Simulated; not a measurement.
**PtF2: from a guess to a relaxed structure**

The task: take a trial cell of PtF2 to zero force and stress.

Method: DFT PBE, scalar-relativistic, plane waves, PAW.

1 further run of the same task is left out (it didn't finish).

## Step 1: The starting structure

Symmetry: F-43m, No. 216, cubic system. The conventional cell has a = 5.777 Å, b = 5.777 Å, c = 5.777 Å, α = 90.00°, β = 90.00°, γ = 90.00°. Pt (site symmetry -43m) has 4 F at 2.50 Å as nearest neighbours. Around F (site symmetry -43m) lie 4 F at 2.50 Å. F (site symmetry -43m) is surrounded by 4 Pt at 2.50 Å and 4 F at 2.50 Å.

As a file:

```xyz
3
Lattice="0.0000 2.8884 2.8884 2.8884 0.0000 2.8884 2.8884 2.8884 0.0000" Properties=species:S:1:pos:R:3 pbc="T T T"
Pt    4.3325    4.3325    4.3325
F     1.4442    1.4442    1.4442
F     2.8884    2.8884    2.8884
```

A structure generator made this guess: random cell by space group and Wyckoff sites (F-43m, No. 216). Its size is a rough estimate.

## Step 2: A first look at the guess

input.yaml reads:

```yaml
crystal:
  lattice:
    - [0.0, 2.88836479, 2.88836479]
    - [2.88836479, 0.0, 2.88836479]
    - [2.88836479, 2.88836479, 0.0]
  atoms:
    - { symbol: Pt, position: [0.75, 0.75, 0.75] }
    - { symbol: F, position: [0.25, 0.25, 0.25] }
    - { symbol: F, position: [0.5, 0.5, 0.5] }
basis:
  ecutwfc: 420
kpoints:
  mp_grid: { grid: [6, 6, 6] }
hamiltonian:
  xc: pbe
scf:
  occupations: { method: gaussian, width: 0.1 }
  lower_state_search: "off"
output:
  forces: true
  stress: true
  eigenvalues: true
```

Launch:

```
$ dft run input.yaml --threads 1 --pin off --max-ram 2048MiB --backend cpu --events-out ev --progress --plain --runs-dir out
```

The program printed, shortened:

```text
[...]
SCF converged after 9 iterations
Free energy (F): -14132.943182 eV
[...]
E sigma→0 (E₀):  -14132.898496 eV
Entropy (-TS):   -0.089374 eV (-29.791 meV/atom)
Fermi energy:    5.683828 eV
[...]
--- Forces (eV/Å), atoms counted from 1 ---
  atom   1  Pt     0.00000000     0.00000000     0.00000000
  atom   2  F      0.00000000    -0.00000000     0.00000000
  atom   3  F     -0.00000000     0.00000000     0.00000000
[...]
--- Stress (GPa, compression-positive) ---
      -10.390311      -0.000000       0.000000
        0.000000     -10.390311      -0.000000
        0.000000      -0.000000     -10.390311
  P = ⅓ Tr σ = -10.3903 GPa (-103.903 kbar)
--- Band table (eV; the first three rows and the last of 16) ---
  k-point 0: bands = ["-91.1531", "-45.3944", "-45.3944", "-45.3944", "-16.1415", "-14.4422", "1.7758", "1.7758", "1.7758", "3.9349", "3.9349", "3.9349", "4.8387", "4.8387", "5.7551", "5.9156", "5.9156", "5.9156", "18.4305", "18.4305"]
[...]
```

Wall time 1.3 s (1 thread of Arm Neoverse V2, shared host); peak memory 0.29 GiB.

Read-out: pressure -10.4 GPa, largest force 0.00 eV/Å, gap on this mesh none (metal). A guess like this is first relaxed loosely on the coarse mesh.

## Step 3: Spin check on a coarse mesh

Edit input.yaml of step 2 so:

```diff
@@ -6,3 +6,3 @@
   atoms:
-    - { symbol: Pt, position: [0.75, 0.75, 0.75] }
+    - { symbol: Pt, position: [0.75, 0.75, 0.75], spin: 1.0 }
     - { symbol: F, position: [0.25, 0.25, 0.25] }
@@ -22 +22,4 @@
   eigenvalues: true
+  populations: true
+magnetization:
+  spin_polarized: true
```

Launch:

```
$ dft run input.yaml --threads 1 --pin off --max-ram 2048MiB --backend cpu --events-out ev --progress --plain --runs-dir out
```

The program printed, shortened:

```text
[...]
SCF converged after 14 iterations
Magnetization: 2.0093 μB (17.0046 up, 14.9954 down)
Absolute magnetization: 2.0316 μB (∫|ρ↑−ρ↓|, with the PAW one-centre terms)
Spin contamination: 0.0020 ħ² per cell (⟨S²⟩ above its minimum at these occupations)
Per-site moments (μB) at R_I (Å): [(1.340903027520218, 1.031826379458808), (0.214078323033308, 1.0318263794588085), (0.27711861652644165, 1.031826379458808)]
[...]
  k-point 0 ↑: bands = ["-91.6509", "-45.9753", "-45.9753", "-45.9753", "-16.3380", "-14.4870", "1.4992", "1.4992", "1.4992", "3.8846", "3.8846", "3.8846", "4.3601", "4.3601", "5.3789", "5.3789", "5.3789", "5.5058", "18.2081", "18.2081", "18.2081"]
[...]
--- Löwdin populations: 3 sites ---
  site symbol       q [e]    m [muB]
     0     Pt     16.9318     1.4901
     1      F      7.5267     0.2186
     2      F      7.4315     0.2947
  spilling = 0.003436 (of n_electrons = 32.000000)
```

It took 4.2 s on 1 thread of Arm Neoverse V2, shared host; peak memory 0.3 GiB.

By site:

| atom | moment in the atom's sphere (μB) | Löwdin electrons |
| --- | --- | --- |
| Pt1 | 1.34 | 16.93 |
| F2 | 0.21 | 7.53 |
| F3 | 0.28 | 7.43 |

The same cell is solved with trial moments on Pt. The largest site moment that stays is 1.34 μB and the cell's total 2.01 μB. The workflow keeps spin only above 0.25 μB on a site, so spin is kept from here on.

[end of part 1 of 3]
